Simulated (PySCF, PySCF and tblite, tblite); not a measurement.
# C7H8O: conformers and averaged spectra

Aim: find the conformers of C7H8O (`O=CC1=CCCC=C1`), weigh them, and average their properties.

Computed with tblite 0.8.0 (tight binding) and PySCF 2.14.0 (DFT, with response routines of our own); each step states its level. Atoms count from 0 throughout.

### 1 The molecule as given

16 atoms, charge 0, multiplicity 1; geometry from: MMFF94s geometry.

Bonds of the start (Å): C1–C2 1.48, C1–H8 1.12, C2–C3 1.36, C2–C7 1.44, C3–C4 1.50, C3–H9 1.08, C4–C5 1.54, C4–H10 1.09, C4–H11 1.10, C5–C6 1.50, C5–H12 1.09, C5–H13 1.09, C6–C7 1.35, C6–H14 1.09, C7–H15 1.09, O0–C1 1.23.

### 2 GFN2-xTB relaxation, conformer 1

Job settings and geometry (Å):

```
{"job": {"xc": "GFN2-xTB", "basis": "xTB", "kind": "relax"}, "charge": 0, "multiplicity": 1}
O      3.324200     0.696200    -0.456200
C      2.587100    -0.191500    -0.043700
C      1.109700    -0.135100    -0.021200
C      0.492300     0.971100    -0.521500
C     -1.002900     1.109200    -0.552000
C     -1.795400     0.049900     0.229100
C     -1.005200    -1.172600     0.602300
C      0.333800    -1.241800     0.484800
H      3.023200    -1.131000     0.375300
H      1.076800     1.786900    -0.906800
H     -1.279000     2.103700    -0.189300
H     -1.315700     1.076100    -1.609700
H     -2.672500    -0.247600    -0.344400
H     -2.171200     0.500700     1.152200
H     -1.561600    -2.013400     1.007100
H      0.848800    -2.151900     0.782500
```

The run is started by

```console
OMP_NUM_THREADS=1 python ens_run.py task.json out
```

The driver reads the study from task.json and runs its stages one after another.

Output:

```text
step      E/eV     max force
  0    -627.76381    1.482
  1    -627.78875    1.449
  2    -627.80730    0.311
  3    -627.81124    0.229
  4    -627.81646    0.187
  5    -627.81993    0.144
  6    -627.82118    0.116
  7    -627.82280    0.119
  8    -627.82352    0.068
  9    -627.82398    0.050
 10    -627.82436    0.045
 11    -627.82473    0.053
 12    -627.82510    0.059
 13    -627.82551    0.052
 14    -627.82594    0.050
 15    -627.82645    0.064
 16    -627.82715    0.069
 17    -627.82807    0.083
 18    -627.82900    0.086
 19    -627.82977    0.080
 20    -627.83049    0.077
 21    -627.83134    0.091
 22    -627.83243    0.100
 23    -627.83367    0.091
 24    -627.83489    0.079
 25    -627.83603    0.086
 26    -627.83712    0.090
 27    -627.83826    0.087
 28    -627.83957    0.128
 29    -627.84119    0.135
 30    -627.84327    0.127
 31    -627.84579    0.136
 32    -627.84856    0.121
 33    -627.85126    0.136
 34    -627.85247    0.193
 35    -627.85495    0.121
 36    -627.85625    0.083
 37    -627.85768    0.066
 38    -627.85818    0.070
 39    -627.85892    0.049
 40    -627.85938    0.052
 41    -627.86006    0.062
 42    -627.86075    0.079
 43    -627.86149    0.087
 44    -627.86219    0.075
 45    -627.86288    0.053
 46    -627.86347    0.045
 47    -627.86391    0.054
 48    -627.86424    0.045
 49    -627.86453    0.039
 50    -627.86453    0.039
 51    -627.86464    0.037
 52    -627.86492    0.032
 53    -627.86503    0.050
 54    -627.86521    0.038
 55    -627.86542    0.035
 56    -627.86558    0.034
 57    -627.86578    0.039
 58    -627.86593    0.026
 59    -627.86601    0.020
 60    -627.86606    0.017
 61    -627.86609    0.016
 62    -627.86614    0.016
 63    -627.86618    0.016
 64    -627.86622    0.015
 65    -627.86625    0.016
 66    -627.86629    0.015
 67    -627.86632    0.016
 68    -627.86635    0.015
 69    -627.86638    0.012
 70    -627.86641    0.016
 71    -627.86643    0.014
 72    -627.86645    0.012
 73    -627.86646    0.010
 74    -627.86648    0.011
 75    -627.86649    0.009
 76    -627.86650    0.009
 77    -627.86651    0.007
 78    -627.86652    0.009
 79    -627.86653    0.009
 80    -627.86654    0.008
 81    -627.86655    0.009
 82    -627.86656    0.007
 83    -627.86657    0.008
 84    -627.86658    0.007
 85    -627.86659    0.008
 86    -627.86659    0.007
 87    -627.86660    0.006
 88    -627.86660    0.005
 89    -627.86660    0.004
 90    -627.86661    0.005
 91    -627.86661    0.005
 92    -627.86662    0.005
 93    -627.86662    0.005
 94    -627.86662    0.005
 95    -627.86663    0.007
 96    -627.86663    0.008
 97    -627.86664    0.009
 98    -627.86665    0.007
 99    -627.86666    0.006
100    -627.86666    0.005
101    -627.86666    0.005
102    -627.86667    0.003
```

Relaxing gained 0.103 eV and moved the atoms by 0.26 Å on average (rms).

GFN2-xTB relaxation, conformer 2:

Job settings and geometry (Å):

```
{"job": {"xc": "GFN2-xTB", "basis": "xTB", "kind": "relax"}, "charge": 0, "multiplicity": 1}
O      3.378100     0.643500    -0.359500
C      2.551700    -0.266600    -0.384700
C      1.107800    -0.080500    -0.128100
C      0.294700    -1.147100    -0.164200
C     -1.186700    -1.063800     0.105400
C     -1.770600     0.364100     0.127500
C     -0.746900     1.462500     0.268300
C      0.575700     1.244700     0.154700
H      2.877000    -1.312400    -0.573200
H      0.686200    -2.149900    -0.341200
H     -1.718700    -1.642900    -0.669500
H     -1.398400    -1.559000     1.057200
H     -2.492100     0.437100     0.963000
H     -2.327000     0.543900    -0.795200
H     -1.113400     2.474100     0.466800
H      1.274900     2.061100     0.261400
```

Output:

```text
step      E/eV     max force
  0    -627.74171    1.736
  1    -627.75957    2.066
  2    -627.79163    0.271
  3    -627.79783    0.289
  4    -627.80722    0.209
  5    -627.80908    0.105
  6    -627.81164    0.171
  7    -627.81310    0.127
  8    -627.81379    0.049
  9    -627.81414    0.043
 10    -627.81453    0.088
 11    -627.81494    0.090
 12    -627.81531    0.050
 13    -627.81561    0.046
 14    -627.81594    0.075
 15    -627.81640    0.108
 16    -627.81702    0.104
 17    -627.81780    0.067
 18    -627.81876    0.072
 19    -627.81987    0.116
 20    -627.82099    0.130
 21    -627.82203    0.085
 22    -627.82308    0.082
 23    -627.82443    0.118
 24    -627.82622    0.143
 25    -627.82820    0.136
 26    -627.82993    0.114
 27    -627.83125    0.094
 28    -627.83249    0.114
 29    -627.83397    0.150
 30    -627.83574    0.123
 31    -627.83741    0.145
 32    -627.83974    0.126
 33    -627.84240    0.116
 34    -627.84440    0.105
 35    -627.84616    0.107
 36    -627.84757    0.101
 37    -627.84881    0.075
 38    -627.84987    0.077
 39    -627.85088    0.085
 40    -627.85196    0.108
 41    -627.85310    0.103
 42    -627.85435    0.075
 43    -627.85529    0.068
 44    -627.85592    0.064
 45    -627.85641    0.048
 46    -627.85677    0.044
 47    -627.85705    0.042
 48    -627.85728    0.041
 49    -627.85750    0.034
 50    -627.85750    0.034
 51    -627.85759    0.031
 52    -627.85777    0.032
 53    -627.85784    0.027
 54    -627.85795    0.036
 55    -627.85808    0.035
 56    -627.85822    0.041
 57    -627.85842    0.042
 58    -627.85860    0.034
 59    -627.85871    0.028
 60    -627.85879    0.023
 61    -627.85887    0.021
 62    -627.85895    0.020
 63    -627.85900    0.017
 64    -627.85904    0.016
 65    -627.85907    0.019
 66    -627.85911    0.017
 67    -627.85914    0.014
 68    -627.85916    0.014
 69    -627.85919    0.014
 70    -627.85921    0.014
 71    -627.85923    0.012
 72    -627.85925    0.010
 73    -627.85928    0.012
 74    -627.85931    0.013
 75    -627.85933    0.013
 76    -627.85936    0.013
 77    -627.85937    0.009
 78    -627.85938    0.008
 79    -627.85939    0.007
 80    -627.85940    0.006
 81    -627.85941    0.008
 82    -627.85942    0.009
 83    -627.85943    0.009
 84    -627.85944    0.006
 85    -627.85944    0.006
 86    -627.85945    0.008
 87    -627.85945    0.009
 88    -627.85946    0.009
 89    -627.85947    0.006
 90    -627.85947    0.005
 91    -627.85947    0.005
 92    -627.85948    0.008
 93    -627.85948    0.007
 94    -627.85949    0.004
 95    -627.85949    0.005
 96    -627.85950    0.006
 97    -627.85950    0.006
 98    -627.85950    0.005
 99    -627.85951    0.004
```

The energy fell by 0.118 eV, and the atoms moved 0.27 Å (root mean square).

### 3 Shieldings, conformer 1: CAM-B3LYP/pcSseg-1 in acetone

Job settings and geometry (Å):

```
{"job": {"xc": "CAM-B3LYP", "basis": "pcSseg-1", "solvent": "acetone", "kind": "nmr", "pop": true}, "charge": 0, "multiplicity": 1}
O      3.289060     0.770911    -0.182968
C      2.544971    -0.144509     0.068994
C      1.084396    -0.105284    -0.032545
C      0.457976     0.994127    -0.490989
C     -1.023039     1.029692    -0.657887
C     -1.724626     0.125518     0.358402
C     -1.011134    -1.185610     0.513496
C      0.304726    -1.277647     0.345792
H      2.943695    -1.121958     0.408583
H      1.039274     1.850043    -0.802168
H     -1.394490     2.052070    -0.575095
H     -1.247307     0.685856    -1.676038
H     -2.760428    -0.038604     0.057912
H     -1.744416     0.618527     1.338097
H     -1.599844    -2.036271     0.823136
H      0.833588    -2.207916     0.491867
```

Output:

```text
coarse grid: 13648 points
cycle   1  E = -346.3270971319  dE =  1.575e+00  |g| = 7.986e-01  |ddm| = 3.762e+00
cycle   2  E = -346.1733502256  dE =  1.537e-01  |g| = 1.258e+00  |ddm| = 2.156e+00
cycle   3  E = -346.4544170308  dE = -2.811e-01  |g| = 6.963e-02  |ddm| = 1.445e+00
cycle   4  E = -346.4554336181  dE = -1.017e-03  |g| = 4.257e-02  |ddm| = 9.750e-02
cycle   5  E = -346.4558794853  dE = -4.459e-04  |g| = 8.604e-03  |ddm| = 5.138e-02
cycle   6  E = -346.4558983330  dE = -1.885e-05  |g| = 3.777e-03  |ddm| = 1.218e-02
cycle   7  E = -346.4559030325  dE = -4.700e-06  |g| = 1.501e-03  |ddm| = 5.851e-03
final grid: 132640 points
cycle   8  E = -346.5345997431  dE = -3.139e-05  |g| = 4.830e-03  |ddm| = 2.288e-02
cycle   9  E = -346.5345985414  dE =  1.202e-06  |g| = 5.850e-03  |ddm| = 9.383e-03
cycle  10  E = -346.5346053487  dE = -6.807e-06  |g| = 8.533e-04  |ddm| = 5.549e-03
cycle  11  E = -346.5346054834  dE = -1.347e-07  |g| = 2.351e-04  |ddm| = 7.830e-04
cycle  12  E = -346.5346054966  dE = -1.312e-08  |g| = 9.545e-05  |ddm| = 3.596e-04
cycle  13  E = -346.5346054992  dE = -2.590e-09  |g| = 2.617e-05  |ddm| = 1.237e-04
cycle  14  E = -346.5346054995  dE = -3.830e-10  |g| = 1.396e-05  |ddm| = 7.054e-05
converged SCF energy = -346.5346054995

GIAO shielding tensors (ppm)
atom      isotropic    diamagn.    paramagn.     s11        s22        s33       span
  0 O     -270.510     401.544    -672.054   -839.752   -362.363    390.583   1230.335
  1 C      -19.092     242.066    -261.158    -99.741    -44.553     87.019    186.760
  2 C       42.619     262.634    -220.015    -73.978     49.124    152.710    226.687
  3 C       30.358     253.931    -223.572    -78.672      1.797    167.951    246.623
  4 C      158.887     247.082     -88.195    144.689    161.603    170.369     25.680
  5 C      160.542     246.663     -86.121    147.187    161.494    172.946     25.758
  6 C       44.951     255.310    -210.359    -68.378     43.651    159.581    227.959
  7 C       52.908     251.379    -198.471    -66.293     63.760    161.257    227.550
  8 H       22.155      27.366      -5.211     20.051     22.046     24.368      4.317
  9 H       24.199      32.749      -8.550     22.173     23.362     27.062      4.889
 10 H       29.066      29.228      -0.161     24.636     27.712     34.851     10.214
 11 H       29.230      29.576      -0.346     25.018     27.431     35.239     10.221
 12 H       29.369      29.015       0.354     25.072     27.934     35.100     10.028
 13 H       29.390      29.760      -0.370     25.145     27.681     35.344     10.199
 14 H       25.339      30.539      -5.200     23.436     25.388     27.193      3.757
 15 H       25.096      31.961      -6.865     23.113     24.319     27.857      4.744
```

Run time: 34 s. Hardware: 1 thread of Arm Neoverse V1, shared host; peak memory 0.92 GiB.

In short: HOMO -7.73 eV, LUMO -0.76 eV; dipole 4.36 D.

### 4 Shieldings, conformer 2: CAM-B3LYP/pcSseg-1 in acetone

Job settings and geometry (Å):

```
{"job": {"xc": "CAM-B3LYP", "basis": "pcSseg-1", "solvent": "acetone", "kind": "nmr", "pop": false}, "charge": 0, "multiplicity": 1}
O      3.313731     0.662194    -0.407359
C      2.494636    -0.219095    -0.478259
C      1.077467    -0.096461    -0.131286
C      0.253712    -1.157424    -0.187625
C     -1.175496    -1.044748     0.229189
C     -1.729270     0.359103    -0.026169
C     -0.742487     1.419893     0.366724
C      0.566504     1.200022     0.300249
H      2.777233    -1.235014    -0.825013
H      0.622586    -2.132362    -0.475147
H     -1.785125    -1.791263    -0.282437
H     -1.223947    -1.268746     1.302825
H     -2.666655     0.490403     0.516221
H     -1.951529     0.480788    -1.093461
H     -1.137892     2.384587     0.647317
H      1.298932     1.957068     0.532821
```

Output:

```text
coarse grid: 13648 points
cycle   1  E = -346.3330297231  dE =  1.571e+00  |g| = 7.923e-01  |ddm| = 3.760e+00
cycle   2  E = -346.1823541178  dE =  1.507e-01  |g| = 1.245e+00  |ddm| = 2.141e+00
cycle   3  E = -346.4584858849  dE = -2.761e-01  |g| = 6.690e-02  |ddm| = 1.445e+00
cycle   4  E = -346.4594540830  dE = -9.682e-04  |g| = 4.055e-02  |ddm| = 9.496e-02
cycle   5  E = -346.4598606733  dE = -4.066e-04  |g| = 7.669e-03  |ddm| = 5.023e-02
cycle   6  E = -346.4598770565  dE = -1.638e-05  |g| = 3.287e-03  |ddm| = 1.192e-02
cycle   7  E = -346.4598804528  dE = -3.396e-06  |g| = 1.455e-03  |ddm| = 5.395e-03
final grid: 132640 points
cycle   8  E = -346.5383756777  dE = -3.112e-05  |g| = 4.653e-03  |ddm| = 2.212e-02
cycle   9  E = -346.5383747069  dE =  9.708e-07  |g| = 5.506e-03  |ddm| = 8.992e-03
cycle  10  E = -346.5383809106  dE = -6.204e-06  |g| = 8.291e-04  |ddm| = 5.236e-03
cycle  11  E = -346.5383810360  dE = -1.255e-07  |g| = 2.223e-04  |ddm| = 7.749e-04
cycle  12  E = -346.5383810471  dE = -1.101e-08  |g| = 8.904e-05  |ddm| = 3.352e-04
cycle  13  E = -346.5383810493  dE = -2.265e-09  |g| = 2.630e-05  |ddm| = 1.110e-04
cycle  14  E = -346.5383810496  dE = -3.192e-10  |g| = 1.228e-05  |ddm| = 5.958e-05
converged SCF energy = -346.5383810496

GIAO shielding tensors (ppm)
atom      isotropic    diamagn.    paramagn.     s11        s22        s33       span
  0 O     -266.598     401.405    -668.004   -833.719   -347.951    381.875   1215.595
  1 C      -18.490     242.510    -261.001    -98.958    -40.761     84.248    183.206
  2 C       39.375     262.359    -222.984    -60.782     25.798    153.108    213.890
  3 C       18.800     254.088    -235.288    -95.415     -5.343    157.159    252.575
  4 C      158.095     246.954     -88.859    144.520    160.937    168.828     24.308
  5 C      160.162     246.622     -86.460    147.469    161.254    171.762     24.294
  6 C       44.764     255.504    -210.740    -67.233     41.827    159.698    226.932
  7 C       57.459     251.099    -193.640    -66.571     65.073    173.875    240.446
  8 H       22.239      27.363      -5.125     20.064     21.667     24.985      4.921
  9 H       24.464      32.238      -7.774     22.880     23.692     26.820      3.939
 10 H       29.063      29.104      -0.041     24.790     27.647     34.752      9.962
 11 H       29.145      29.499      -0.354     25.007     27.297     35.133     10.125
 12 H       29.346      29.013       0.333     25.016     27.952     35.070     10.055
 13 H       29.374      29.728      -0.354     25.141     27.677     35.304     10.163
 14 H       25.335      30.665      -5.330     23.134     25.522     27.348      4.214
 15 H       25.042      32.564      -7.522     22.804     23.478     28.843      6.040
```

Run time: 32 s. Hardware: 1 thread of Arm Neoverse V1, shared host; peak memory 0.96 GiB.

This run: HOMO -7.81 eV, LUMO -0.56 eV; dipole 5.39 D.

### 5 Couplings, conformer 1: B3LYP/6-31G*+pcJ-1

Job settings and geometry (Å):

```
{"job": {"xc": "B3LYP", "basis": {"default": "6-31G*", "H": "pcJ-1"}, "nuclei": ["H", "F", "P", "Si", "B"], "kind": "j"}, "charge": 0, "multiplicity": 1}
O      3.289060     0.770911    -0.182968
C      2.544971    -0.144509     0.068994
C      1.084396    -0.105284    -0.032545
C      0.457976     0.994127    -0.490989
C     -1.023039     1.029692    -0.657887
C     -1.724626     0.125518     0.358402
C     -1.011134    -1.185610     0.513496
C      0.304726    -1.277647     0.345792
H      2.943695    -1.121958     0.408583
H      1.039274     1.850043    -0.802168
H     -1.394490     2.052070    -0.575095
H     -1.247307     0.685856    -1.676038
H     -2.760428    -0.038604     0.057912
H     -1.744416     0.618527     1.338097
H     -1.599844    -2.036271     0.823136
H      0.833588    -2.207916     0.491867
```

Output:

```text
coarse grid: 13648 points
cycle   1  E = -346.6548404082  dE =  1.304e+00  |g| = 8.475e-01  |ddm| = 3.814e+00
cycle   2  E = -346.0963720122  dE =  5.585e-01  |g| = 1.828e+00  |ddm| = 2.934e+00
cycle   3  E = -346.8000808281  dE = -7.037e-01  |g| = 2.212e-01  |ddm| = 2.319e+00
cycle   4  E = -346.8110380222  dE = -1.096e-02  |g| = 9.303e-02  |ddm| = 3.443e-01
cycle   5  E = -346.8130473560  dE = -2.009e-03  |g| = 2.677e-02  |ddm| = 1.128e-01
cycle   6  E = -346.8131983684  dE = -1.510e-04  |g| = 1.093e-02  |ddm| = 3.016e-02
cycle   7  E = -346.8132286426  dE = -3.027e-05  |g| = 2.554e-03  |ddm| = 1.150e-02
cycle   8  E = -346.8132301119  dE = -1.469e-06  |g| = 6.812e-04  |ddm| = 3.318e-03
final grid: 132640 points
cycle   9  E = -346.7486261551  dE = -3.598e-05  |g| = 7.016e-03  |ddm| = 3.234e-02
cycle  10  E = -346.7486094291  dE =  1.673e-05  |g| = 1.120e-02  |ddm| = 1.743e-02
cycle  11  E = -346.7486375286  dE = -2.810e-05  |g| = 2.757e-03  |ddm| = 1.248e-02
cycle  12  E = -346.7486390843  dE = -1.556e-06  |g| = 2.716e-04  |ddm| = 2.683e-03
cycle  13  E = -346.7486390978  dE = -1.345e-08  |g| = 1.288e-04  |ddm| = 3.968e-04
cycle  14  E = -346.7486391013  dE = -3.588e-09  |g| = 5.765e-05  |ddm| = 1.770e-04
cycle  15  E = -346.7486391022  dE = -8.388e-10  |g| = 1.428e-05  |ddm| = 6.388e-05
converged SCF energy = -346.7486391022

Indirect spin-spin couplings (Hz)
  i      j    bonds     total        FC       PSO       DSO        SD
  8 H    9 H    4     -0.602     0.036     1.196    -1.833         -
  8 H   11 H    5     -0.446    -0.114     0.683    -1.014         -
  8 H   12 H    6     -0.349    -0.013     0.743    -1.079         -
  8 H   13 H    6     -0.274    -0.038     0.492    -0.728         -
  8 H   14 H    5     -0.312    -0.093     0.514    -0.733         -
  8 H   15 H    4      0.541    -0.193    -1.226     1.960         -
  9 H   10 H    3      8.366     8.251     0.119    -0.004         -
  9 H   11 H    3      5.088     5.388     0.842    -1.142         -
  9 H   13 H    4     -2.953    -2.611     0.710    -1.052         -
  9 H   14 H    5      0.988     1.604     1.178    -1.795         -
  9 H   15 H    4      0.270     0.937     1.213    -1.881         -
 10 H   11 H    2    -20.987   -20.735     1.834    -2.087         -
 10 H   12 H    3      1.059     1.245     0.536    -0.722         -
 10 H   13 H    3     10.475    10.379     0.034     0.062         -
 10 H   15 H    5     -0.373     0.237     1.178    -1.787         -
 11 H   12 H    3     11.759    11.661     0.028     0.070         -
 11 H   13 H    3     24.628    25.440     1.832    -2.644         -
 11 H   14 H    4     -3.225    -2.865     0.757    -1.118         -
 11 H   15 H    5      1.314     1.742     0.755    -1.183         -
 12 H   13 H    2    -18.566   -18.303     1.861    -2.124         -
 12 H   14 H    3      7.718     7.621     0.172    -0.075         -
 12 H   15 H    4     -1.647    -1.060     1.141    -1.729         -
 13 H   14 H    3      3.289     3.630     0.911    -1.251         -
 13 H   15 H    4     -5.029    -4.466     1.001    -1.563         -
 14 H   15 H    3     11.176    11.589     0.100    -0.513         -
```

Wall time 29 s (1 thread of Arm Neoverse V1, shared host); peak memory 0.94 GiB.

Key values: HOMO -6.15 eV, LUMO -1.80 eV; dipole 3.28 D.

(Continued in part 2 of 2.)
